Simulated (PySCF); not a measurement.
**CsBr (SMILES [Br][Cs]) at B2PLYP/def2-TZVPP (core potential)**

What is the vertical singlet–triplet gap of CsBr at B2PLYP/def2-TZVPP (core potential)? 

Program for the calculation: PySCF 2.14.0.

2 further runs of the same task are left out: 2 set aside as unsound or not needed.

### Step 1. The structure to begin with

The species is CsBr (2 atoms), meant as a singlet with charge 0. SMILES: `[Br][Cs]`. The bond length is the measured one.

Bond lengths: Br1–Cs2 3.072 Å.

### Step 2. The energy at B2PLYP/def2-TZVPP (core potential)

calc.py reads:

```python
from pyscf import gto, dft, mp

mol = gto.M(
    atom='''
Br     0.000000     0.000000     0.000000
Cs     0.000000     0.000000     3.072251
''',
    basis='def2-tzvpp',
    verbose=3,
    max_memory=1860,
    ecp={'Cs': 'def2-svp'},
    charge=0,
)

mf = dft.RKS(mol, xc='0.53*HF + 0.47*B88, 0.73*LYP')
mf.grids.level = 5
mf.conv_tol = 1e-10
mf.kernel()
if not mf.converged:
    mf = mf.newton().run(mf.mo_coeff, mf.mo_occ)

pt = mp.MP2(mf, frozen=9).run()
e_final = mf.e_tot + 0.27 * pt.e_corr
print('PT2 part  %.8f' % (0.27 * pt.e_corr))
print('Final energy', e_final)
```

Run with:

```console
OMP_NUM_THREADS=1 python calc.py
```

The program printed:

```text
converged SCF energy = -2593.81225018402
E(RMP2) = -2594.30976913745  E_corr = -0.497518953426554
E(SCS-RMP2) = -2594.28272949245  E_corr = -0.470479308430625
PT2 part  -0.13433012
Final energy -2593.946580301445
```

Wall time 6.9 s (1 thread of Arm Neoverse V2, shared host); peak memory 0.39 GiB.

### Step 3. The triplet, same level

input.py reads:

```python
from pyscf import gto, dft, mp

mol = gto.M(
    atom='''
Br       0.000000       0.000000       0.000000
Cs       0.000000       0.000000       3.072251
''',
    spin=2,
    ecp={'Cs': 'def2-svp'},
    max_memory=1860,
    basis='def2-tzvpp',
    verbose=3,
)

mf = dft.UKS(mol)
mf.xc = '0.53*HF + 0.47*B88, 0.73*LYP'
mf.grids.level = 5
mf.conv_tol = 1e-10
mf.kernel()
if not mf.converged:
    mf = mf.newton().run(mf.mo_coeff, mf.mo_occ)

pt = mp.MP2(mf, frozen=9).run()
etot = mf.e_tot + 0.27 * pt.e_corr
print('PT2 part  %.8f' % (0.27 * pt.e_corr))
print(f'total energy: {etot:.8f} hartree')
```

Run with:

```console
OMP_NUM_THREADS=1 python input.py
```

The program printed:

```text
WARN: HOMO -0.170472261447447 >= LUMO -0.460594171180557

WARN: HOMO -0.0842086744764252 >= LUMO -0.22216304812417

WARN: HOMO -0.0968662899584487 >= LUMO -0.196231544703668

WARN: HOMO -0.100381882080448 >= LUMO -0.194567243836957

WARN: HOMO -0.100181535365728 >= LUMO -0.194974353724451

WARN: HOMO -0.10032381567347 >= LUMO -0.194937392891049

WARN: HOMO -0.10034482172437 >= LUMO -0.19495858927657

WARN: HOMO -0.100354410393887 >= LUMO -0.195017073655485

WARN: HOMO -0.100359080232071 >= LUMO -0.195016308601211

WARN: HOMO -0.100358847213077 >= LUMO -0.195009544201074

WARN: HOMO -0.100358123786453 >= LUMO -0.19500773789219

WARN: HOMO -0.100357839402648 >= LUMO -0.195006644493265

WARN: HOMO -0.100357813862082 >= LUMO -0.195006650372925

converged SCF energy = -2593.65555672592  <S^2> = 2.0043294  2S+1 = 3.0028849
E(UMP2) = -2594.12348762635  E_corr = -0.467930900434899
E(SCS-UMP2) = -2594.09784199209  E_corr = -0.442285266173431
PT2 part  -0.12634134
total energy: -2593.78189807 hartree
```

It took 14 s on 1 thread of Arm Neoverse V2, shared host; peak memory 0.41 GiB.

### Step 4. Outcome

Level: B2PLYP/def2-TZVPP (core potential), 9 core orbitals frozen.

```
                                                         quantity           value
                                            singlet: total energy  -2593.94658 Eh
                                singlet: dipole moment (SCF part)         11.03 D
                       singlet: HOMO energy (SCF part's orbitals)        -6.69 eV
                       singlet: LUMO energy (SCF part's orbitals)        -0.81 eV
                     singlet: HOMO–LUMO gap (SCF part's orbitals)         5.88 eV
                                            triplet: total energy  -2593.78190 Eh
                                triplet: dipole moment (SCF part)          1.54 D
triplet: HOMO energy (SCF part's orbitals) (highest over α and β)        -2.73 eV
                                                    triplet: ⟨S²⟩           2.004
                 vertical energy of the triplet above the singlet        4.481 eV
```

What this shows: At this shape the triplet lies 4.48 eV (432 kJ/mol) above the singlet.
